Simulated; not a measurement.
# NbTe4Mo: a trial structure relaxed, part 3 of 4

The task: take a trial cell of NbTe4Mo to zero force and stress.

DFT PBE, scalar-relativistic, plane waves, PAW. The steps go on from the part before.

## (5) Full relaxation

The end of the coarse run is made exact in the group found at a tolerance of 0.06 Å and reduced to its primitive cell.

File input.yaml:

```yaml
crystal:
  lattice:
    - [3.6184386187, 0.0, 0.0]
    - [-1.8092193094, 3.1336597659, 0.0]
    - [0.0, 0.0, 17.5828650906]
  atoms:
    - { symbol: Nb, position: [0.0, 0.0, 0.5], spin: 0.33 }
    - { symbol: Te, position: [0.3333333333, 0.6666666667, 0.3933206732] }
    - { symbol: Te, position: [0.3333333333, 0.6666666667, 0.8984890369] }
    - { symbol: Te, position: [0.3333333333, 0.6666666667, 0.1015109631] }
    - { symbol: Te, position: [0.3333333333, 0.6666666667, 0.6066793268] }
    - { symbol: Mo, position: [0.0, 0.0, 0.0] }
basis:
  ecutwfc: 420
kpoints:
  mp_grid: { grid: [12, 12, 2] }
hamiltonian:
  xc: pbe
scf:
  occupations: { method: gaussian, width: 0.1 }
output:
  forces: true
  stress: true
  eigenvalues: true
  populations: true
  write_density: true
  write_potential: true
  elf: true
  volumetric_format: npy
magnetization:
  spin_polarized: true
relax:
  adjacent_minimum: "off"
  f_tol: 0.01
  max_steps: 80
  cell: { stress_tol: 0.05 }
```

Launch:

```bash
$ dft run input.yaml --threads 1 --pin off --max-ram 2560MiB --backend cpu --events-out ev --progress --plain --runs-dir out
```

The program printed:

```text
Warning: RAYON_NUM_THREADS=1 ignored (pool sized by the plan → 1); use --threads N
Engine: dft, aarch64-unknown-linux-gnu
Pseudopotentials: kind: paw
Pseudopotential: Nb, paw, valence charge 13, recommended cutoff 420 eV (normal), Nb.paw
Pseudopotential: Te, paw, valence charge 16, recommended cutoff 420 eV (normal), Te.paw
Pseudopotential: Mo, paw, valence charge 14, recommended cutoff 420 eV (normal), Mo.paw
Functional definition: PBE
  parameter kappa = 0.804
  parameter beta = 0.06672455060314922
  exchange = pbe_x(kappa = kappa, mu = beta*pi^2/3)
  correlation = pbe_c(beta = beta)
Crystal: 6 atoms, lattice volume = 199.371 Å³
Basis set: ecut = 420 eV, 3863 PW (Γ), exchange–correlation on 50×50×240 points (8 copies of the dense FFT grid, shifted against one another)
Bands: 55, of which v1, the nominal top of the filled ones, is band 46 counted from 1 (45 counted from 0)
Symmetry: 12 space group operations
Space group: P-6m2 (ITA 187), of the structure as read, at distance tolerance 5.8e-5 Å
Magnetic group: BNS 187.209 (UNI 1439), of the structure as read, at distance tolerance 5.8e-5 Å
k-points: 38 of 288 (time reversal used)
Non-local potential: Nb, projectors of the file, l = 0: 3, l = 1: 2, l = 2: 2, l = 3: 1
Non-local potential: Te, projectors of the file, l = 0: 2, l = 1: 2, l = 2: 2, l = 3: 2
Non-local potential: Mo, projectors of the file, l = 0: 3, l = 1: 2, l = 2: 2, l = 3: 1
PAW form: soft (Blöchl's): semilocal exchange-correlation on the pseudo side does not see the compensation charge
PAW one-centre angular grid: Nb, 590 points (default); XC on 64 Gauss nodes
PAW one-centre angular grid: Te, 590 points (default); XC on 64 Gauss nodes
PAW one-centre angular grid: Mo, 590 points (default); XC on 64 Gauss nodes
Starting moments: Σ|m| = 0.33 μB on 1 of 6 sites
Initial wavefunctions: pseudopotential atomic-orbital guess
Functional: x = pbe(κ = 0.804, μ = 0.2195149727645171), c = pbe(β = 0.06672455060314922)
SCF iter   1: F=—  HF=-37432.648068 eV  |F-HF|=—  |Δ(HF+E_count)|=         —  Δρ=2.68e-2 (↑2.59e-2 ↓2.68e-2)  dr2=4.07e1  dr2_m=8.40e-3  M=0.001 μB ∫|m|=0.194 μB  β_m=0.30  ethr=3.10e-3  ⟨swp⟩=8.0  Hψ=16405  notcnv=0
Mixer restart at iter 1: flushing history
preconditioner: auto → Resta (q_TF=auto, 2.394 Å⁻¹)  ε∞=5.6  [insulator: Δε(μ)=0.127 eV  Ē_g=7.247 eV  σ=0.100 eV  W_gap=0.51  n_scr=54 (ndim 8)  ℏωp=15.6 eV  f_vac=0.211  D(μ)=3.60/eV (n_scr^D=10)  ε∞_Penn≈5.6]
spin=Collinear: Resta preconditioning applied to the charge; magnetization (m = ρ↑ − ρ↓) channel mixes plain (no charge-response kernel on spin).
SCF iter   2: F=—  HF=-37431.396086 eV  |F-HF|=—  |Δ(HF+E_count)|=    1.25e0  Δρ=2.39e-2 (↑2.39e-2 ↓2.33e-2)  dr2=6.36e1  dr2_m=1.77e-3  M=0.145 μB ∫|m|=0.200 μB  β_m=0.15  ethr=3.10e-3  ⟨swp⟩=3.3  Hψ=8391  notcnv=0  defer=219
preconditioner: auto → none  [metal: Δε(μ)=0.008 eV  Ē_g=6.932 eV  σ=0.100 eV  W_gap=0.04  n_scr=54 (ndim 8)  ℏωp=15.6 eV  f_vac=0.212  D(μ)=8.08/eV (n_scr^D=80)]
SCF iter   3: F=—  HF=-37430.314114 eV  |F-HF|=—  |Δ(HF+E_count)|=    1.08e0  Δρ=1.10e-2 (↑1.10e-2 ↓1.08e-2)  dr2=1.05e0  dr2_m=1.25e-3  M=0.248 μB ∫|m|=0.260 μB  β_m=0.21  ethr=3.10e-3  ⟨swp⟩=3.0  Hψ=6429  notcnv=0  defer=105
SCF iter   4: F=—  HF=-37430.200272 eV  |F-HF|=—  |Δ(HF+E_count)|=   1.14e-1  Δρ=6.65e-3 (↑6.65e-3 ↓6.65e-3)  dr2=3.63e-1  dr2_m=7.59e-4  M=0.251 μB ∫|m|=0.261 μB  β_m=0.28  ethr=1.15e-3  ⟨swp⟩=2.2  Hψ=6069  notcnv=0  defer=136
SCF iter   5: F=—  HF=-37430.174437 eV  |F-HF|=—  |Δ(HF+E_count)|=   2.58e-2  Δρ=3.24e-3 (↑3.16e-3 ↓3.24e-3)  dr2=8.53e-2  dr2_m=3.96e-4  M=0.270 μB ∫|m|=0.277 μB  β_m=0.29  ethr=3.98e-4  ⟨swp⟩=2.0  Hψ=5860  notcnv=0  defer=136
SCF iter   6: F=—  HF=-37430.180526 eV  |F-HF|=—  |Δ(HF+E_count)|=         —  Δρ=1.65e-3 (↑1.50e-3 ↓1.65e-3)  dr2=1.29e-2  dr2_m=2.67e-4  M=0.288 μB ∫|m|=0.294 μB  β_m=0.29  ethr=9.38e-5  ⟨swp⟩=1.7  Hψ=4984  notcnv=0  defer=116
SCF iter   7: F=—  HF=-37430.184134 eV  |F-HF|=—  |Δ(HF+E_count)|=   3.61e-3  Δρ=1.04e-3 (↑8.62e-4 ↓1.04e-3)  dr2=6.29e-3  dr2_m=3.39e-4  M=0.312 μB ∫|m|=0.318 μB  β_m=0.43  ethr=1.42e-5  ⟨swp⟩=1.6  Hψ=4297  notcnv=0  defer=116
SCF iter   8: F=—  HF=-37430.186545 eV  |F-HF|=—  |Δ(HF+E_count)|=   2.41e-3  Δρ=6.34e-4 (↑5.39e-4 ↓6.34e-4)  dr2=2.68e-3  dr2_m=5.72e-4  M=0.371 μB ∫|m|=0.376 μB  β_m=0.58  ethr=6.91e-6  ⟨swp⟩=2.0  Hψ=4949  notcnv=0  defer=117
SCF iter   9: F=—  HF=-37430.186974 eV  |F-HF|=—  |Δ(HF+E_count)|=   4.29e-4  Δρ=6.21e-4 (↑4.77e-4 ↓6.21e-4)  dr2=2.51e-3  dr2_m=5.15e-4  M=0.431 μB ∫|m|=0.438 μB  β_m=0.40  ethr=2.94e-6  ⟨swp⟩=2.0  Hψ=5580  notcnv=0  defer=117
SCF iter  10: F=—  HF=-37430.187667 eV  |F-HF|=—  |Δ(HF+E_count)|=   6.93e-4  Δρ=3.77e-4 (↑3.33e-4 ↓3.77e-4)  dr2=4.89e-4  dr2_m=2.06e-4  M=0.522 μB ∫|m|=0.531 μB  β_m=0.40  ethr=2.76e-6  ⟨swp⟩=2.0  Hψ=6667  notcnv=0  defer=118
SCF iter  11: F=—  HF=-37430.187961 eV  |F-HF|=—  |Δ(HF+E_count)|=   2.94e-4  Δρ=2.58e-4 (↑2.47e-4 ↓2.58e-4)  dr2=8.05e-4  dr2_m=9.94e-5  M=0.621 μB ∫|m|=0.635 μB  β_m=0.54  ethr=5.37e-7  ⟨swp⟩=3.0  Hψ=8510  notcnv=0  defer=118
SCF iter  12: F=—  HF=-37430.187933 eV  |F-HF|=—  |Δ(HF+E_count)|=   2.81e-5  Δρ=1.12e-4 (↑1.12e-4 ↓8.47e-5)  dr2=1.33e-4  dr2_m=1.06e-5  M=0.598 μB ∫|m|=0.611 μB  β_m=0.51  ethr=5.37e-7  ⟨swp⟩=2.0  Hψ=6762  notcnv=0  defer=117
SCF iter  13: F=—  HF=-37430.187937 eV  |F-HF|=—  |Δ(HF+E_count)|=   4.12e-6  Δρ=6.26e-5 (↑5.90e-5 ↓6.26e-5)  dr2=1.15e-5  dr2_m=5.57e-6  M=0.598 μB ∫|m|=0.611 μB  β_m=0.54  ethr=1.46e-7  ⟨swp⟩=1.8  Hψ=4889  notcnv=0  defer=117
SCF iter  14: F=—  HF=-37430.187944 eV  |F-HF|=—  |Δ(HF+E_count)|=   7.47e-6  Δρ=4.87e-5 (↑4.87e-5 ↓3.21e-5)  dr2=1.21e-5  dr2_m=2.66e-6  M=0.599 μB ∫|m|=0.613 μB  β_m=0.49  ethr=1.26e-8  ⟨swp⟩=2.3  Hψ=6303  notcnv=0  defer=117
SCF iter  15: F=—  HF=-37430.187948 eV  |F-HF|=—  |Δ(HF+E_count)|=   3.72e-6  Δρ=2.56e-5 (↑2.56e-5 ↓2.21e-5)  dr2=2.00e-6  dr2_m=8.52e-7  M=0.602 μB ∫|m|=0.616 μB  β_m=0.49  ethr=1.26e-8  ⟨swp⟩=2.0  Hψ=5532  notcnv=0  defer=117
SCF iter  16: F=—  HF=-37430.187950 eV  |F-HF|=—  |Δ(HF+E_count)|=   1.81e-6  Δρ=1.30e-5 (↑1.30e-5 ↓1.24e-5)  dr2=2.24e-6  dr2_m=2.53e-7  M=0.606 μB ∫|m|=0.620 μB  β_m=0.51  ethr=2.20e-9  ⟨swp⟩=2.8  Hψ=7773  notcnv=0  defer=117
SCF iter  17: F=—  HF=-37430.187950 eV  |F-HF|=—  |Δ(HF+E_count)|=   6.58e-8  Δρ=3.74e-6 (↑3.55e-6 ↓3.74e-6)  dr2=2.20e-7  dr2_m=2.15e-8  M=0.605 μB ∫|m|=0.620 μB  β_m=0.62  ethr=2.20e-9  ⟨swp⟩=2.0  Hψ=5600  notcnv=0  defer=117
SCF iter  18: F=—  HF=-37430.187950 eV  |F-HF|=—  |Δ(HF+E_count)|=  5.09e-11  Δρ=7.22e-7 (↑6.32e-7 ↓7.22e-7)  dr2=2.19e-9  dr2_m=5.60e-10  M=0.605 μB ∫|m|=0.619 μB  β_m=0.70  ethr=2.42e-10  ⟨swp⟩=2.0  Hψ=6756  notcnv=0  defer=117
SCF iter  19: F=-37430.187950 eV  HF=-37430.187950 eV  |F-HF|=2.72e-9  |Δ(HF+E_count)|=   3.29e-9  Δρ=3.05e-7 (↑2.36e-7 ↓3.05e-7)  dr2=2.96e-9  dr2_m=2.77e-11  M=0.605 μB ∫|m|=0.619 μB  ethr=2.41e-12  ⟨swp⟩=13.8  Hψ=27050  notcnv=0
SCF 1 converged in 19 iterations: F = -37430.187950 eV  dr2 = 2.96e-9
relax step   1: F+E_penalty+E_count = -37430.18795008 eV  Δ(F+E_penalty+E_count) = +0.000e0 eV  max|allowed force component| = 1.645e-2 eV/Å  Δτ_max = 0.0000 Å  P = -0.000 GPa  Ω = 199.371 Å³  (19 SCF iters, dr2 threshold 1.00e-7 eV, accepted)
[... from here on, the SCF cycles and remarks between the steps are left out ...]
relax step   2: F+E_penalty+E_count = -37430.18784267 eV  Δ(F+E_penalty+E_count) = +1.074e-4 eV  max|allowed force component| = 4.209e-2 eV/Å  Δτ_max = 0.0093 Å  P = -0.078 GPa  Ω = 198.587 Å³  energy of the carried Pulay correction = +1.093e-4 eV  (11 SCF iters, dr2 threshold 1.69e-8 eV, rejected (line search))
relax step   3: F+E_penalty+E_count = -37430.18811057 eV  Δ(F+E_penalty+E_count) = -1.605e-4 eV  max|allowed force component| = 1.756e-3 eV/Å  Δτ_max = 0.0043 Å  P = -0.018 GPa  Ω = 198.979 Å³  energy of the carried Pulay correction = +5.455e-5 eV  (15 SCF iters, accepted)
relax step   4: F+E_penalty+E_count = -37430.18823727 eV  Δ(F+E_penalty+E_count) = -1.267e-4 eV  max|allowed force component| = 8.468e-3 eV/Å  Δτ_max = 0.0041 Å  P = -0.022 GPa  Ω = 198.565 Å³  energy of the carried Pulay correction = +1.122e-4 eV  (15 SCF iters, accepted)
relax step   5: F+E_penalty+E_count = -37430.18874290 eV  Δ(F+E_penalty+E_count) = -5.056e-4 eV  max|allowed force component| = 2.098e-2 eV/Å  Δτ_max = 0.0177 Å  P = -0.019 GPa  Ω = 196.730 Å³  energy of the carried Pulay correction = +3.696e-4 eV  (11 SCF iters, dr2 threshold 1.33e-8 eV, accepted)
relax step   6: F+E_penalty+E_count = -37430.18923414 eV  Δ(F+E_penalty+E_count) = -4.912e-4 eV  max|allowed force component| = 1.899e-2 eV/Å  Δτ_max = 0.0202 Å  P = +0.001 GPa  Ω = 194.629 Å³  energy of the carried Pulay correction = +6.670e-4 eV  (13 SCF iters, dr2 threshold 3.16e-8 eV, accepted)
relax step   7: F+E_penalty+E_count = -37430.18935048 eV  Δ(F+E_penalty+E_count) = -1.163e-4 eV  max|allowed force component| = 9.915e-3 eV/Å  Δτ_max = 0.0038 Å  P = -0.004 GPa  Ω = 194.308 Å³  energy of the carried Pulay correction = +7.128e-4 eV  (10 SCF iters, dr2 threshold 2.25e-8 eV, accepted)
relax step   8: F+E_penalty+E_count = -37430.18862417 eV  Δ(F+E_penalty+E_count) = +7.263e-4 eV  max|allowed force component| = 9.849e-3 eV/Å  Δτ_max = 0.0000 Å  P = -0.004 GPa  Ω = 194.308 Å³  stress off target by 4.12e-2 GPa  SCF on the basis re-selected at this cell (its energy is not comparable with the rows above)  (9 SCF iters)
basis re-selected at this cell: Δ(F+E_penalty+E_count) = +7.263e-4 eV, ΔP = +0.000 GPa vs the last step (what re-selecting the basis moved, of the pressure what is left beyond the Pulay correction that the steps carried, after the strain that the cell walked since its last selection, with what the two solves' SCF thresholds leave and, on support functions, any second-order correction that the steps lacked; it is no measure of the basis error at this ecutwfc). This SCF's stress stands 4.12e-2 GPa from its target on what of the cell is left free (relax.cell.stress_tol is 5.00e-2 GPa) and its largest allowed force component is 9.85e-3 eV/Å (relax.f_tol is 1.00e-2 eV/Å): within both
SCF converged after 9 iterations
Magnetization: 0.5964 μB (45.7982 up, 45.2018 down)
Absolute magnetization: 0.6102 μB (∫|ρ↑−ρ↓|, with the PAW one-centre terms)
Spin contamination: 0.0053 ħ² per cell (⟨S²⟩ above its minimum at these occupations)
Per-site moments (μB) at R_I (Å): [(0.35028470200394385, 1.1585185953010433), (0.01765336605556123, 1.1585185953010433), (0.0008288806933097194, 1.1334568216948395), (0.0008288806933097442, 1.133456821694839), (0.017653366055561157, 1.1585185953010433), (0.0013182333743096105, 1.133456821694839)]
Free energy (F): -37430.188624 eV
Harris-Foulkes:  -37430.188624 eV  (|F-HF|=2.91e-11)
Internal energy: -37430.175376 eV  (E = F + TS)
E sigma→0 (E₀):  -37430.182000 eV
Entropy (-TS):   -0.013248 eV (-2.208 meV/atom)
Fermi energy:    8.460945 eV
--- Per-component energies (eV) ---
  E_band       = -1461.423832
  E_kinetic    = 1556.588229
  E_local      = -11547.967586  (includes V_loc(G=0)·N_el)
  E_nonlocal   = -976.529336
  E_hartree    = 6068.603970
  E_xc         = -855.349952
  E_vxc        = -857.427577  (∫ρ·V_xc dr)
  E_paw        = -24925.567239  (= ΣΔE_a)
  E_vpaw       = -1773.294871  (= ΣTr[D̂ρ^β])
  E_aug_tail   = -0.000723  (compensation charges beyond the density's cutoff)
  E_ewald      = -6749.952739
  E_smearing   = -0.013248  (= −TS)
  E_closure    = 0.000000  (closes the sum)
  Σ components = -37430.188624   (vs F -37430.188624, Δ=0.00e0)
--- Forces (eV/Å), atoms counted from 1 ---
  atom   1  Nb     0.00000000     0.00000000     0.00000000
  atom   2  Te    -0.00000000    -0.00000000     0.00984923
  atom   3  Te    -0.00000000     0.00000000     0.00439064
  atom   4  Te    -0.00000000     0.00000000    -0.00439064
  atom   5  Te    -0.00000000    -0.00000000    -0.00984923
  atom   6  Mo     0.00000000     0.00000000     0.00000000
  max |Σ_I F_I| component: 2.08e-17 eV/Å
--- Stress (GPa, compression-positive) ---
        0.015306       0.000000       0.000000
        0.000000       0.015306       0.000000
        0.000000       0.000000      -0.041223
  P = ⅓ Tr σ = -0.0035 GPa (-0.035 kbar)
--- Band table (eV; the first three rows and the last of 76) ---
  k-point 0 ↑: bands = ["-52.3545", "-46.5513", "-28.1032", "-28.1032", "-28.0924", "-28.0924", "-28.0378", "-28.0378", "-28.0270", "-28.0270", "-28.0131", "-28.0034", "-27.8225", "-27.8225", "-27.8203", "-27.8203", "-27.7701", "-27.7701", "-27.7668", "-27.7668", "-27.7536", "-27.7480", "-26.4644", "-26.3846", "-26.3846", "-22.6242", "-22.5994", "-22.5994", "-3.9957", "-3.7063", "-3.0298", "-2.8669", "3.5511", "3.7879", "6.5317", "6.6448", "6.6448", "7.1671", "7.1842", "7.1842", "7.4187", "7.4187", "8.0097", "8.1062", "8.1062", "8.4062", "11.2482", "11.2482", "11.5268", "11.5268", "11.5333", "11.5333", "11.7159", "11.7159", "12.9169"]
[... 3 lines left out ...]
--- Relaxed structure (7 steps of the walk, 6 accepted, 1 SCFs on fresh bases) ---
  F+E_penalty+E_count = -37430.18862417 eV   max|allowed force component| = 9.849e-3 eV/Å   (the final SCF, on the basis selected at the relaxed cell)
  cell:  # Å, volume = 194.3084 Å³
    - [3.6163323709101944, 2.885071223387114e-11, 0.0]
    - [-1.8081661854800826, 3.1318357017218124, 0.0]
    - [0.0, 0.0, 17.156322846497538]
  atoms:
    - { symbol: Nb, position: [0.0, -2.8783559898885975e-17, 0.49999999999999994] }
    - { symbol: Te, position: [0.3333333333333333, 0.6666666666666665, 0.3905100749264258] }
    - { symbol: Te, position: [0.3333333333333333, 0.6666666666666665, 0.8958791854982412] }
    - { symbol: Te, position: [0.3333333333333333, 0.6666666666666665, 0.10412081450175867] }
    - { symbol: Te, position: [0.3333333333333333, 0.6666666666666665, 0.609489925073574] }
    - { symbol: Mo, position: [3.0814879110195774e-33, -2.8783559898885975e-17, 4.110828608416539e-20] }
--- Löwdin populations: 6 sites ---
  site symbol       q [e]    m [muB]
     0     Nb     12.9423     0.5254
     1     Te     15.9407     0.0274
     2     Te     15.8952     0.0010
     3     Te     15.8952     0.0010
     4     Te     15.9407     0.0274
     5     Mo     14.0131     0.0015
  spilling = 0.004096 (of n_electrons = 91.000000)
```

Run time: 18 min. Hardware: 1 thread of Arm Neoverse V1, shared host; peak memory 0.93 GiB.

Step by step:

| step | E - E(step 1) (eV/cell) | largest force component (eV/Å) | pressure (GPa) | volume (Å³) |
| --- | --- | --- | --- | --- |
| 1 | 0.0000 | 0.0164 | 0.00 | 199.37 |
| 2 | 0.0001 | 0.0421 | -0.08 | 198.59 |
| 3 | -0.0002 | 0.0018 | -0.02 | 198.98 |
| 4 | -0.0003 | 0.0085 | -0.02 | 198.57 |
| 5 | -0.0008 | 0.0210 | -0.02 | 196.73 |
| 6 | -0.0013 | 0.0190 | 0.00 | 194.63 |
| 7 | -0.0014 | 0.0099 | 0.00 | 194.31 |
| 8 | -0.0007 | 0.0098 | 0.00 | 194.31 |

Step 1 is the start. Step 8 repeats the geometry before it on a plane-wave basis chosen anew for that cell, so its energy need not be comparable with the rows above. Step 2 was tried and not accepted.

|  | before | after | change |
| --- | --- | --- | --- |
| a (Å) | 3.618 | 3.616 | -0.1 % |
| b (Å) | 3.618 | 3.616 | -0.1 % |
| c (Å) | 17.583 | 17.156 | -2.4 % |
| volume (Å³/atom) | 33.23 | 32.38 | -2.5 % |
| shortest distance (Å) | 2.748 | 2.748 | 0.0 % |
| space group (0.01 Å) | P-6m2 | P-6m2 | same |

The run keeps the 12 symmetry operations of the start, so it could not have lowered the symmetry.

Per atom:

```tsv
atom	moment in the atom's sphere (μB)	Löwdin electrons
Nb1	0.35	12.94
Te2	0.02	15.94
Te3	0.00	15.90
Te4	0.00	15.90
Te5	0.02	15.94
Mo6	0.00	14.01
```

The Löwdin counts miss 0.37 of the 91 electrons, which the atomic orbitals do not span, so they are no charges.

Density in a lattice plane of the grid's cell (edges 3.62 and 17.16 Å, at 1.000 of the third edge), which holds Nb and Mo.

Ten even steps from ' ' (0.00 e/Å³) to '@' (6.30 e/Å³):
```
::          
            
            
            
            
            
            
            
..          
**++      ++
..          
            
            
            
            
            
            
            
::          
@@**      **
```
Columns run along the first of these edges and rows up along the second, over one cell in 6 and 20 even steps from the bottom left corner. Atoms in the plane (fractional): Nb at (1.00, 0.50), Mo at (1.00, 0.00).

ELF in the same plane.

Ten even steps from ' ' (0.00) to '@' (0.76):
```
**--++##++--
::++##**##++
  ::%%@@%%::
    --++--  
            
    ==**==  
  ::%%%%%%::
::++##**##++
**--++##++--
  @@..--..@@
**--++##++--
::++##**##++
  ::%%%%%%::
    ==**==  
            
    --++--  
  ::%%@@%%::
::++##**##++
**--++##++--
--@@::--::@@
```
Columns run along the first of these edges and rows up along the second, over one cell in 6 and 20 even steps from the bottom left corner. Atoms in the plane (fractional): Nb at (1.00, 0.50), Mo at (1.00, 0.00).

Both are smooth fields of the valence electrons: close to the nuclei they are not physical.

Spin density (up less down) in a lattice plane of the grid's cell (edges 3.62 and 17.16 Å, at 1.000 of the third edge), which holds Nb and Mo.

Ten even steps from ' ' (0.00 e/Å³) to '@' (0.12 e/Å³):
```
            
            
            
            
            
            
            
..          
@@::      ::
**%%::..::%%
@@::      ::
..          
            
            
            
            
            
            
            
            
```
Columns run along the first of these edges and rows up along the second, over one cell in 6 and 20 even steps from the bottom left corner. Atoms in the plane (fractional): Nb at (1.00, 0.50), Mo at (1.00, 0.00).

The highest ELF values outside the cores: 0.86 beside Te, off the lines to its neighbours, 1.4 Å from Te; 0.66 on the Te–Nb line, 1.3 Å from Te; 0.66 on the Te–Mo line, 1.2 Å from Te.

[end of part 3 of 4]
